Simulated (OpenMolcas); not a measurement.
**Tc⁴⁺ with 4 ligands (bromide): CASSCF and CASPT2 levels and susceptibility**

Which state of Tc⁴⁺ lies lowest among these ligands, how large is the field, and what χT follows?

Program: OpenMolcas 26.06. Level of theory: state-averaged CASSCF and CASPT2, spin-orbit coupling by RASSI with atomic mean-field integrals. These are calculated values, not measurements, unless marked.

### 1 The atom as given

```
Species                           : Tc⁴⁺ (technetium, Z = 43, 39 electrons)
Basis                             : ANO-RCC-VDZP [6s5p3d1f], 151 functions with the ligands
Scalar Hamiltonian                : DKH2, point nucleus
Inactive shells                   : 1s 2s 2p 3s 3p 3d 4s 4p of the metal, and all ligand shells
Active space                      : 3 electrons in 5 orbitals (4d)
Some configurations of this space : 4d³
Orbitals                          : optimised for each spin and parity, averaged over all roots
```

The outer shells:

4d3
```
4d [↑ ][↑ ][↑ ][  ][  ]
```

Tc⁴⁺ is taken with 4 ligands (bromide) in square coordination (D4h) at 2.42 Å. Ligand basis ANO-RCC-VDZP. The distances are assumed, not relaxed.

```xyz
5

Tc    0.0000    0.0000    0.0000
Br    2.4200    0.0000    0.0000
Br    0.0000    2.4200    0.0000
Br   -2.4200    0.0000    0.0000
Br    0.0000   -2.4200    0.0000
```

The work runs as a chain of OpenMolcas steps in one folder; each step below is one input file. Labels, J, g values, rates, χT and fits are worked out afterwards by a script from the matrices that RASSI stores.

### 2 GATEWAY and SEWARD: basis and integrals

Input file a.inp:

```
&GATEWAY
Coord
5

Tc 0.0 0.0 0.0
Br 2.420000 0.000000 0.000000
Br 0.000000 2.420000 0.000000
Br -2.420000 0.000000 0.000000
Br 0.000000 -2.420000 0.000000
Basis=Tc.ANO-RCC-VDZP,Br.ANO-RCC-VDZP
Group=XYZ
NoMove
AngMom=0.0 0.0 0.0
AMFI
RICD
&SEWARD
```

Run with:

```bash
$ OMP_NUM_THREADS=1 MOLCAS_MEM=2457 MOLCAS_PROJECT=a pymolcas a.inp > a.log
```

The log of the run:

```text
Basis set label: TC.ANO-RCC...6S5P3D1F.

      Electronic valence basis set:
      ------------------
      Associated Effective Charge  43.000000 au
      Associated Actual Charge     43.000000 au
      Nuclear Model: Point charge

      Shell  nPrim  nBasis  Cartesian Spherical Contaminant
         s      21       6        X
         p      18       5        X
         d      13       3                 X
         f       6       1                 X
                  Relativistic Douglas-Kroll-Hess integrals:
                    - DKH order of Hamiltonian: 2
                    - DKH order of Properties : 0
                  Atomic mean-field integrals
```

### 3 CASSCF: quartets of even parity, 10 roots

Input file a.inp:

```
&RASSCF
FileOrb=start.orb
Symmetry=1
Spin=4
nActEl=3 0 0
Inactive=45 45
Ras2=5 0
CIRoot=10 10 1
SDav=10
CIMx=300
Iter=150 100
PrWF=0.3
OrbListing=Nothing
MaxOrb=0
LevShft=1.0
>>> COPY $Project.JobIph JOB001
```

start.orb holds start orbitals that the driver prepared beforehand, or those of the step before.

The log of the run (excerpt; [...] marks lines left out):

```text
[...]
      Number of active orbitals                  5
[...]
      Spin quantum number                      1.5
[...]
      Active orbitals                            5   0
[...]
      Number of CSFs                            10
      Number of root(s) required                10
[...]
      Convergence after 24 iterations
[...]
      Natural orbitals and occupation numbers for root  1
      sym 1:   0.998069   0.998069   1.000000   0.001931   0.001931
      Natural orbitals and occupation numbers for root  2
      sym 1:   0.998069   0.001931   1.000000   0.998069   0.001931
      Natural orbitals and occupation numbers for root  3
      sym 1:   0.008850   0.991150   1.000000   0.991150   0.008850
::    RASSCF root number  1 Total energy: -14699.80473737
::    RASSCF root number  2 Total energy: -14699.80473737
::    RASSCF root number  3 Total energy: -14699.80285927
[...]
::    RASSCF root number  7 Total energy: -14699.65792227
::    RASSCF root number  8 Total energy: -14699.64509231
::    RASSCF root number  9 Total energy: -14699.60339249
::    RASSCF root number 10 Total energy: -14699.60339249
```

### 4 CASSCF: doublets of even parity, 40 roots

Input file a.inp:

```
&RASSCF
FileOrb=start.orb
Symmetry=1
Spin=2
nActEl=3 0 0
Inactive=45 45
Ras2=5 0
CIRoot=40 40 1
SDav=40
CIMx=300
Iter=150 100
PrWF=0.3
OrbListing=Nothing
MaxOrb=0
LevShft=1.0
>>> COPY $Project.JobIph JOB002
```

Run with:

```bash
$ OMP_NUM_THREADS=1 MOLCAS_MEM=2457 MOLCAS_PROJECT=a pymolcas a.inp > a.log
```

The log of the run (excerpt; [...] marks lines left out):

```text
[...]
      Number of active orbitals                  5
[...]
      Spin quantum number                      0.5
[...]
      Active orbitals                            5   0
[...]
      Number of CSFs                            40
      Number of root(s) required                40
[...]
      Convergence after 18 iterations
[...]
      Natural orbitals and occupation numbers for root  1
      sym 1:   0.423150   0.003508   1.418971   0.577185   0.577185
      Natural orbitals and occupation numbers for root  2
      sym 1:   0.238321   0.001537   1.236855   0.766001   0.757286
      Natural orbitals and occupation numbers for root  3
      sym 1:   1.236855   0.001537   0.238321   0.766001   0.757286
::    RASSCF root number  1 Total energy: -14699.76021665
::    RASSCF root number  2 Total energy: -14699.75868975
::    RASSCF root number  3 Total energy: -14699.75868975
[...]
::    RASSCF root number 27 Total energy: -14699.61289139
::    RASSCF root number 28 Total energy: -14699.60364721
::    RASSCF root number 29 Total energy: -14699.59061570
::    RASSCF root number 30 Total energy: -14699.58538783
```

### 5 RASSI: spin-orbit coupling between the states

Input file a.inp:

```
&RASSI
NrOfJobIphs=2 10 40
1 2 3 4 5 6 7 8 9 10
1 2 3 4 5 6 7 8 9 10 11 12 13 14 15 16 17 18 19 20 21 22 23 24 25 26 27
28 29 30 31 32 33 34 35 36 37 38 39 40
IphNames
JOB001
JOB002
EJob
SpinOrbit
DIPRint=1.0
SOCoupling=1000.0
Subsets=2
Property=9
'ANGMOM' 1 'ANGMOM' 2 'ANGMOM' 3 'MLTPL  1' 1 'MLTPL  1' 2 'MLTPL  1' 3
'AMFI' 1 'AMFI' 2 'AMFI' 3
SOProperty=3
'ANGMOM' 1 'ANGMOM' 2 'ANGMOM' 3
```

The log of the run:

```text
SPIN-FREE ENERGIES:
  (Shifted by EMIN (a.u.) =     -14699.8047373710)

 SF State       Relative EMIN(au)   Rel lowest level(eV)    D:o, cm**(-1)

     1             0.0000000000        0.0000000000              0.0000
     2             0.0000000000        0.0000000000              0.0000
     3             0.0018781007        0.0511057246            412.1955
     4             0.0188248902        0.5122513571           4131.5858
    11             0.0445207257        1.2114706620           9771.1699
    12             0.0460476166        1.2530194824          10106.2837
    13             0.0460476166        1.2530194824          10106.2837
    14             0.0467111762        1.2710758584          10251.9182
    15             0.0483936852        1.3168592599          10621.1862
    16             0.0534616918        1.4547667461          11733.4851
    17             0.0534616918        1.4547667461          11733.4851
    18             0.0550422817        1.4977767867          12080.3845
    19             0.0561615487        1.5282335935          12326.0352
    20             0.0587063650        1.5974815728          12884.5578
    21             0.0587063650        1.5974815728          12884.5578
    22             0.0640444159        1.7427373385          14056.1246
    23             0.0752030242        2.0463785372          16505.1560
    24             0.0752030242        2.0463785372          16505.1560
    25             0.0761830278        2.0730457940          16720.2419
    26             0.0827395257        2.2514571929          18159.2269
    27             0.1144194710        3.1135124198          25112.1712
    28             0.1222679647        3.3270808143          26834.7165
    29             0.1309838622        3.5642524673          28747.6349
    30             0.1309838622        3.5642524673          28747.6349
     5             0.1312177877        3.5706179021          28798.9756
     6             0.1312177877        3.5706179021          28798.9756
     7             0.1468151005        3.9950424061          32222.1901
     8             0.1596450619        4.3441634424          35038.0411
    31             0.1662462587        4.5237911571          36486.8363
    32             0.1754674655        4.7747129776          38510.6573
    33             0.1754674655        4.7747129776          38510.6573
    34             0.1797124740        4.8902255440          39442.3290
    35             0.1833591608        4.9894569463          40242.6842
    36             0.1833591608        4.9894569463          40242.6842
    37             0.1918459777        5.2203949976          42105.3252
    38             0.2010901578        5.4719419540          44134.1883
     9             0.2013448815        5.4788733381          44190.0936
    10             0.2013448815        5.4788733381          44190.0936
    39             0.2141216760        5.8265476279          46994.2759
    40             0.2193495407        5.9688050739          48141.6596
Eigenvalues of complex Hamiltonian:
   -----------------------------------
  (Shifted by EMIN (a.u.) =     -14699.8047373710)

 SO State       Relative EMIN(au)   Rel lowest level(eV)    D:o, cm**(-1)

     1            -0.0031398115        0.0000000000              0.0000
     2            -0.0031398115        0.0000000000              0.0000
     3            -0.0022141452        0.0251886646            203.1603
     4            -0.0022141452        0.0251886646            203.1603
     5            -0.0021479128        0.0269909392            217.6966
     6            -0.0021479128        0.0269909392            217.6966
     7             0.0010208178        0.1132164919            913.1526
     8             0.0010208178        0.1132164919            913.1526
     9             0.0024923781        0.1532596870           1236.1227
    10             0.0024923781        0.1532596870           1236.1227
    11             0.0042770144        0.2018221153           1627.8051
    12             0.0042770144        0.2018221153           1627.8051
    13             0.0183522038        0.5848275301           4716.9521
    14             0.0183522038        0.5848275301           4716.9521
    15             0.0190179865        0.6029444016           4863.0746
    16             0.0190179865        0.6029444016           4863.0746
    17             0.0427382424        1.2484054462          10069.0690
    18             0.0427382424        1.2484054462          10069.0690
    19             0.0432382658        1.2620117758          10178.8114
    20             0.0432382658        1.2620117758          10178.8114
    21             0.0452198715        1.3159340143          10613.7236
    22             0.0452198715        1.3159340143          10613.7236
    23             0.0484148415        1.4028735769          11314.9385
    24             0.0484148415        1.4028735769          11314.9385
    25             0.0492341025        1.4251668045          11494.7455
    26             0.0492341025        1.4251668045          11494.7455
    27             0.0527353427        1.5204404043          12263.1789
    28             0.0527353427        1.5204404043          12263.1789
    29             0.0528765041        1.5242816002          12294.1602
    30             0.0528765041        1.5242816002          12294.1602
    31             0.0551860587        1.5871277842          12801.0489
    32             0.0551860587        1.5871277842          12801.0489
    33             0.0564930522        1.6226928891          13087.9008
    34             0.0564930522        1.6226928891          13087.9008
    35             0.0592036911        1.6964531296          13682.8173
    36             0.0592036911        1.6964531296          13682.8173
    37             0.0606309737        1.7352914680          13996.0696
    38             0.0606309737        1.7352914680          13996.0696
    39             0.0646053696        1.8434402898          14868.3487
    40             0.0646053696        1.8434402898          14868.3487
    41             0.0749355294        2.1245382578          17135.5567
Weights of the five most important spin-orbit-free states for each spin-orbit state.

 SO State  Total energy (au)           Spin-free states, spin, and weights
 -------------------------------------------------------------------------------------------------------
    1        -0.003140       1 1.5  0.4485    2 1.5  0.4485    3 1.5  0.0660    4 1.5  0.0225   11 0.5  0.0111
    2        -0.003140       1 1.5  0.4485    2 1.5  0.4485    3 1.5  0.0660    4 1.5  0.0225   11 0.5  0.0111
    3        -0.002214       3 1.5  0.3990    1 1.5  0.2949    2 1.5  0.2949    4 1.5  0.0061   22 0.5  0.0027
    4        -0.002214       3 1.5  0.3990    1 1.5  0.2949    2 1.5  0.2949    4 1.5  0.0061   22 0.5  0.0027
    5        -0.002148       2 1.5  0.4077    1 1.5  0.4077    3 1.5  0.1800   25 0.5  0.0009    4 1.5  0.0008
    6        -0.002148       2 1.5  0.4077    1 1.5  0.4077    3 1.5  0.1800   25 0.5  0.0009    4 1.5  0.0008
    7         0.001021       2 1.5  0.4789    1 1.5  0.4789    3 1.5  0.0330    4 1.5  0.0057   26 0.5  0.0016
    8         0.001021       2 1.5  0.4789    1 1.5  0.4789    3 1.5  0.0330    4 1.5  0.0057   26 0.5  0.0016
    9         0.002492       3 1.5  0.7433    2 1.5  0.1220    1 1.5  0.1220    4 1.5  0.0041   13 0.5  0.0015
   10         0.002492       3 1.5  0.7433    2 1.5  0.1220    1 1.5  0.1220    4 1.5  0.0041   13 0.5  0.0015
   11         0.004277       3 1.5  0.5629    1 1.5  0.2133    2 1.5  0.2133    4 1.5  0.0034   22 0.5  0.0026
   12         0.004277       3 1.5  0.5629    1 1.5  0.2133    2 1.5  0.2133    4 1.5  0.0034   22 0.5  0.0026
```

These steps: 37 s of run time, 1 thread of Arm Neoverse V2, shared host.

Spin-free states, with their symmetry labels:

| state | degeneracy | E (cm-1) |
| --- | --- | --- |
| 4E | 2 | 0 |
| quartet | 1 | 412 |
| quartet | 1 | 4132 |
| doublet | 1 | 9771 |
| 2E | 2 | 10106 |
| doublet | 1 | 10252 |
| doublet | 1 | 10621 |
| doublet | 2 | 11733 |
| doublet | 1 | 12080 |
| doublet | 1 | 12326 |
| doublet | 2 | 12885 |
| doublet | 1 | 14056 |
| doublet | 2 | 16505 |
| doublet | 1 | 16720 |
| doublet | 1 | 18159 |
| doublet | 1 | 25112 |
| doublet | 1 | 26835 |
| doublet | 2 | 28748 |
| quartet | 2 | 28799 |
| quartet | 1 | 32222 |
| quartet | 1 | 35038 |
| doublet | 1 | 36487 |
| doublet | 2 | 38511 |
| doublet | 1 | 39442 |

With spin-orbit coupling:

```json
{"E (cm-1)": "0.0", "Degeneracy": "2", "Label": "", "2S+1": "4", "g": "2.07 2.07 2.35"}
{"E (cm-1)": "203.2", "Degeneracy": "2", "Label": "", "2S+1": "4", "g": "0.28 2.12 2.12"}
{"E (cm-1)": "217.7", "Degeneracy": "2", "Label": "", "2S+1": "4", "g": "0.16 2.19 2.19"}
{"E (cm-1)": "913.2", "Degeneracy": "2", "Label": "", "2S+1": "4", "g": "2.60 2.60 3.17"}
{"E (cm-1)": "1236", "Degeneracy": "2", "Label": "E3/2", "2S+1": "4", "g": "0.33 0.33 4.53"}
{"E (cm-1)": "1628", "Degeneracy": "2", "Label": "", "2S+1": "4", "g": "2.46 4.44 4.44"}
{"E (cm-1)": "4717", "Degeneracy": "2", "Label": "", "2S+1": "4", "g": "0.01 0.01 5.85"}
{"E (cm-1)": "4863", "Degeneracy": "2", "Label": "", "2S+1": "4", "g": "1.95 4.41 4.41"}
{"E (cm-1)": "10069", "Degeneracy": "2", "Label": "", "2S+1": "2", "g": "0.44 1.89 1.89"}
{"E (cm-1)": "10179", "Degeneracy": "2", "Label": "", "2S+1": "2", "g": "0.25 0.87 0.87"}
{"E (cm-1)": "10614", "Degeneracy": "2", "Label": "", "2S+1": "2", "g": "0.23 0.23 1.58"}
{"E (cm-1)": "11315", "Degeneracy": "2", "Label": "", "2S+1": "2", "g": "0.49 3.98 3.98"}
{"E (cm-1)": "11495", "Degeneracy": "2", "Label": "", "2S+1": "2", "g": "0.13 3.76 3.76"}
{"E (cm-1)": "12263", "Degeneracy": "2", "Label": "", "2S+1": "2", "g": "0.32 1.54 1.54"}
{"E (cm-1)": "12294", "Degeneracy": "2", "Label": "", "2S+1": "2", "g": "0.46 0.46 0.63"}
{"E (cm-1)": "12801", "Degeneracy": "2", "Label": "", "2S+1": "2", "g": "1.12 1.12 1.43"}
{"E (cm-1)": "13088", "Degeneracy": "2", "Label": "E3/2", "2S+1": "2", "g": "0.77 0.89 0.89"}
{"E (cm-1)": "13683", "Degeneracy": "2", "Label": "E3/2", "2S+1": "2", "g": "1.76 2.42 2.42"}
{"E (cm-1)": "13996", "Degeneracy": "2", "Label": "", "2S+1": "2", "g": "0.26 1.49 1.49"}
{"E (cm-1)": "14868", "Degeneracy": "2", "Label": "", "2S+1": "2", "g": "1.22 2.48 2.48"}
{"E (cm-1)": "17136", "Degeneracy": "2", "Label": "", "2S+1": "2", "g": "0.29 0.29 1.13"}
{"E (cm-1)": "17214", "Degeneracy": "2", "Label": "", "2S+1": "2", "g": "0.16 2.64 2.64"}
{"E (cm-1)": "17850", "Degeneracy": "2", "Label": "", "2S+1": "2", "g": "0.44 0.44 0.60"}
{"E (cm-1)": "18935", "Degeneracy": "2", "Label": "", "2S+1": "2", "g": "1.93 1.93 1.99"}
```

The table of states holds 24 of 37 computed; the rest, higher up, is left out. Principal g values are given for doublets only; a zero marks a field direction without first-order Zeeman splitting.

Powder χT (cm³ K/mol): 0.45 at 2 K, 0.45 at 5 K, 0.47 at 10 K, 0.49 at 20 K, 0.57 at 50 K, 0.69 at 100 K, 0.78 at 150 K, 0.86 at 200 K, 0.92 at 250 K, 0.97 at 300 K.

The orbitals of the open shell are 59 to 86 % metal; the Mulliken charge of the metal is +0.70 e.

(Part 1 of 2 ends here.)
